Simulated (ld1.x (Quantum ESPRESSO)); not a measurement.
**Ac, TM: a sweep of the radius of the p waves**

Aim: generate and test one potential in full, then change the radius of the p waves and see what happens to hardness, ghosts and transferability.

The numbers are computed with ld1.x (Quantum ESPRESSO) 7.5 (LDA (PW92), scalar-relativistic, spin-unpolarised reference atom).

10 further runs of the same task are left out: 9 that didn't finish, 1 set aside as unsound or not needed.

## (1) The atom and the settings

The settings as typed:

- element: actinium (Ac, Z = 89)
- type: norm-conserving Troullier–Martins (Kleinman–Bylander form)
- frozen core: [Rn]
- valence charge: 3
- reference configuration: 6d1 7s2 7p0
- partial waves: 7s (bound): rc 3.15 bohr; 7p (bound, empty): rc 4.20 bohr; 6d (bound): rc 3.35 bohr; 5f channel at 0.3 Ry: rc 4.40 bohr
- local potential: all-electron potential smoothed inside 4.30 bohr (lloc = -1)
- core correction: not asked for

The outer shells as boxes (Hund's rule for the drawing; the calculation is spin-unpolarised):

```
[Rn] core
6d [↑ ][  ][  ][  ][  ]
7s [↑↓]
7p [  ][  ][  ]
```

The nodes and maxima of the atom's own shells, from an earlier all-electron run, set the scale for the radii.

All-electron outer shells of the reference configuration (LDA (PW92), scalar-relativistic, ld1.x):

```json
{"shell": "6p", "level (eV)": "-20.25", "outermost node (bohr)": "0.95", "outermost maximum (bohr)": "1.75"}
{"shell": "7s", "level (eV)": "-4.09", "outermost node (bohr)": "1.90", "outermost maximum (bohr)": "3.71"}
{"shell": "6d", "level (eV)": "-2.37", "outermost node (bohr)": "1.17", "outermost maximum (bohr)": "2.65"}
{"shell": "7p", "level (eV)": "-1.25", "outermost node (bohr)": "2.40", "outermost maximum (bohr)": "5.27"}
{"shell": "5f", "level (eV)": "-0.12", "outermost node (bohr)": "0.47", "outermost maximum (bohr)": "1.27"}
```

## (2) The first potential

Ac.in

```
 &input
   title='Ac', zed=89., rel=1, dft='PW', iswitch=3,
   config='[Rn] 5f-2 6d1 7s2 7p0',
   nld=4, rlderiv=4.75, eminld=-2.0, emaxld=5.0, deld=0.02
 /
 &inputp
   pseudotype=2, tm=.true., lloc=-1, rcloc=4.30,
   nlcc=.false.,
   file_pseudopw='Ac.UPF', file_wfcaegen='ae.wfc', file_wfcncgen='nc.wfc', file_beta='beta', file_chi='chi'
 /
4
7S  1  0   2.00   0.00  3.15  3.15  0.0
7P  2  1   0.00   0.00  4.20  4.20  0.0
6D  3  2   1.00   0.00  3.35  3.35  0.0
5F  4  3  -2.00   0.30  4.40  4.40  0.0
 &test
   configts(1)='6d1 7s2 7p0'
 /
```

The run is started by

```bash
ld1.x < Ac.in > Ac.out
```

What the program wrote to Ac.out (without the banner and most projector matrices):

```text
     Program LD1 v.7.5
     --------------------------- All-electron run ----------------------------

     Ac
     scalar relativistic calculation

     atomic number is 89.00
     dft =PW   lsd =0 sic =0 latt =0  beta=0.20 tr2=1.0E-14
     Exchange-correlation= PW
                           (   1   4   0   0   0   0   0)
     mesh =1289 r(mesh) = 100.62127 a.u. xmin = -7.00 dx = 0.01250
     1 Ry =  13.60569312 eV, c = 137.03599908

     n l     nl                  e(Ry)          e(Ha)          e(eV)
     1 0     1S 1( 2.00)     -7867.5877     -3933.7939   -107043.9839
     2 0     2S 1( 2.00)     -1452.5056      -726.2528    -19762.3460
     2 1     2P 1( 6.00)     -1219.6417      -609.8209    -16594.0707
     3 0     3S 1( 2.00)      -362.1811      -181.0906     -4927.7254
     3 1     3P 1( 6.00)      -297.0084      -148.5042     -4041.0053
     4 0     4S 1( 2.00)       -89.9269       -44.9634     -1223.5178
     4 1     4P 1( 6.00)       -68.6168       -34.3084      -933.5786
     3 2     3D 1(10.00)      -237.6313      -118.8157     -3233.1389
     5 0     5S 1( 2.00)       -19.3206        -9.6603      -262.8708
     5 1     5P 1( 6.00)       -12.8700        -6.4350      -175.1048
     4 2     4D 1(10.00)       -46.2298       -23.1149      -628.9887
     6 0     6S 1( 2.00)        -3.0009        -1.5005       -40.8297
     5 2     5D 1(10.00)        -5.8932        -2.9466       -80.1805
     4 3     4F 1(14.00)       -22.1270       -11.0635      -301.0525
     6 1     6P 1( 6.00)        -1.4884        -0.7442       -20.2510
     6 2     6D 1( 1.00)        -0.1744        -0.0872        -2.3733
     7 0     7S 1( 2.00)        -0.3003        -0.1501        -4.0856
     7 1     7P 1( 0.00)        -0.0919        -0.0460        -1.2504

     final scf error:  3.0E-15 reached in  36 iterations

     Etot =  -51381.616917 Ry,  -25690.808458 Ha, -699082.511934 eV

     Ekin =   59686.456352 Ry,   29843.228176 Ha,  812075.608722 eV
     Encl = -129474.395451 Ry,  -64737.197726 Ha,-1761588.891793 eV
     Eh   =   19269.979047 Ry,    9634.989524 Ha,  262181.421401 eV
     Exc  =    -863.656865 Ry,    -431.828432 Ha,  -11750.650265 eV

     normalization and overlap integrals

     s(1S/1S) =  1.000000  <r> =   0.0143  <r2> =    0.0003  r(max) =   0.0086
     s(2S/2S) =  1.000000  <r> =   0.0602  <r2> =    0.0043  r(max) =   0.0510
     s(2P/2P) =  1.000000  <r> =   0.0556  <r2> =    0.0038  r(max) =   0.0428
     s(3S/3S) =  1.000000  <r> =   0.1553  <r2> =    0.0276  r(max) =   0.1439
     s(3P/3P) =  1.000000  <r> =   0.1588  <r2> =    0.0293  r(max) =   0.1457
     s(4S/4S) =  1.000000  <r> =   0.3378  <r2> =    0.1288  r(max) =   0.3203
     s(4P/4P) =  1.000000  <r> =   0.3628  <r2> =    0.1494  r(max) =   0.3409
     s(3D/3D) =  1.000000  <r> =   0.1443  <r2> =    0.0243  r(max) =   0.1193
     s(5S/5S) =  1.000000  <r> =   0.7135  <r2> =    0.5691  r(max) =   0.6696
     s(5P/5P) =  1.000000  <r> =   0.8046  <r2> =    0.7268  r(max) =   0.7493
     s(4D/4D) =  1.000000  <r> =   0.3776  <r2> =    0.1641  r(max) =   0.3452
     s(6S/6S) =  1.000000  <r> =   1.5964  <r2> =    2.8477  r(max) =   1.4533
     s(5D/5D) =  1.000000  <r> =   0.9611  <r2> =    1.0507  r(max) =   0.8597
     s(4F/4F) =  1.000000  <r> =   0.3788  <r2> =    0.1688  r(max) =   0.3009
     s(6P/6P) =  1.000000  <r> =   1.9751  <r2> =    4.3960  r(max) =   1.7531
     s(6D/6D) =  1.000000  <r> =   3.5377  <r2> =   14.9125  r(max) =   2.6482
     s(7S/7S) =  1.000000  <r> =   4.3036  <r2> =   20.8909  r(max) =   3.7112
     s(7P/7P) =  1.000000  <r> =   6.2100  <r2> =   43.9486  r(max) =   5.2665

     ------------------------ End of All-electron run ------------------------

     --------------------- Generating NC pseudopotential ---------------------

      Generating local potential from pseudized AE potential:
      Matching radius rcloc =   4.3000

      Local pseudo, rcloc= 4.312 Estimated cut-off energy=     3.44 Ry

      Wfc   7S  rcut= 3.115  Using Troullier-Martins method

      Wfc   7P  rcut= 4.205  Using Troullier-Martins method

      Wfc   6D  rcut= 3.358  Using Troullier-Martins method

      Wfc   5F  rcut= 4.421  Using Troullier-Martins method

     ------------------- End of pseudopotential generation -------------------

     [... the all-electron block is printed once more ...]


     Computing logarithmic derivative in   4.73572
     Computing logarithmic derivative in   4.73572
     Computing the partial wave expansion
     R is outside the sphere for l=    0 j= 0.00
     R is outside the sphere for l=    1 j= 0.00
     R is outside the sphere for l=    2 j= 0.00
     R is outside the sphere for l=    3 j= 0.00

     ---------------------- Testing the pseudopotential ----------------------

     Ac
     scalar relativistic calculation

     atomic number is 89.00   valence charge is  3.00
     dft =PW   lsd =0 sic =0 latt =0  beta=0.20 tr2=1.0E-14
     mesh =1289 r(mesh) = 100.62127 xmin = -7.00 dx = 0.01250

     n l     nl             e AE (Ry)        e PS (Ry)    De AE-PS (Ry)
     3 2     6D   1( 1.00)       -0.17443       -0.17443        0.00000
     1 0     7S   1( 2.00)       -0.30028       -0.30028       -0.00000
     2 1     7P   1( 0.00)       -0.09191       -0.09191       -0.00000

     eps = 1.8E-17  iter =  4

     Etot =  -51381.616917 Ry,  -25690.808458 Ha, -699082.511934 eV
     Etotps =    -2.518749 Ry,      -1.259374 Ha,     -34.269325 eV

     Ekin =       1.329371 Ry,       0.664686 Ha,      18.087018 eV
     Encl =      -3.620265 Ry,      -1.810132 Ha,     -49.256214 eV
     Ehrt =       1.997418 Ry,       0.998709 Ha,      27.176254 eV
     Ecxc =      -0.846501 Ry,      -0.423250 Ha,     -11.517226 eV
     Epseu=      -1.378773 Ry,      -0.689386 Ha,     -18.759157 eV

     ---------------------- End of pseudopotential test ----------------------
```

Wall time 2.9 s (1 thread of Intel Xeon 6975P-C, shared host). This counts the later configuration tests of the new file too.

Partial waves on a coarse radial grid (AE all-electron, PS pseudo):

```csv
r (bohr),6d AE,6d PS,7p AE,7p PS
0.220,0.1126,0.0018,-0.0519,0.0020
0.440,-0.0007,0.0137,0.0275,0.0080
0.660,-0.2347,0.0437,0.1198,0.0176
0.880,-0.2166,0.0950,0.0300,0.0302
1.100,-0.0599,0.1661,-0.0951,0.0450
1.320,0.1234,0.2504,-0.1765,0.0615
1.540,0.2828,0.3383,-0.2011,0.0790
1.760,0.4036,0.4197,-0.1804,0.0971
1.980,0.4865,0.4865,-0.1303,0.1159
2.200,0.5377,0.5341,-0.0645,0.1359
2.420,0.5644,0.5617,0.0075,0.1577
2.640,0.5729,0.5719,0.0791,0.1822
2.860,0.5686,0.5684,0.1466,0.2102
3.080,0.5554,0.5554,0.2078,0.2419
3.300,0.5363,0.5363,0.2619,0.2768
3.520,0.5134,0.5134,0.3084,0.3132
3.740,0.4881,0.4881,0.3476,0.3484
3.960,0.4617,0.4617,0.3797,0.3797
4.180,0.4347,0.4347,0.4052,0.4052
4.400,0.4078,0.4078,0.4246,0.4246
4.620,0.3814,0.3814,0.4387,0.4387
4.840,0.3557,0.3557,0.4478,0.4478
5.060,0.3309,0.3309,0.4527,0.4527
5.280,0.3072,0.3072,0.4537,0.4537
5.500,0.2847,0.2847,0.4515,0.4515
5.720,0.2633,0.2633,0.4464,0.4464
```

[end of part 1 of 3]
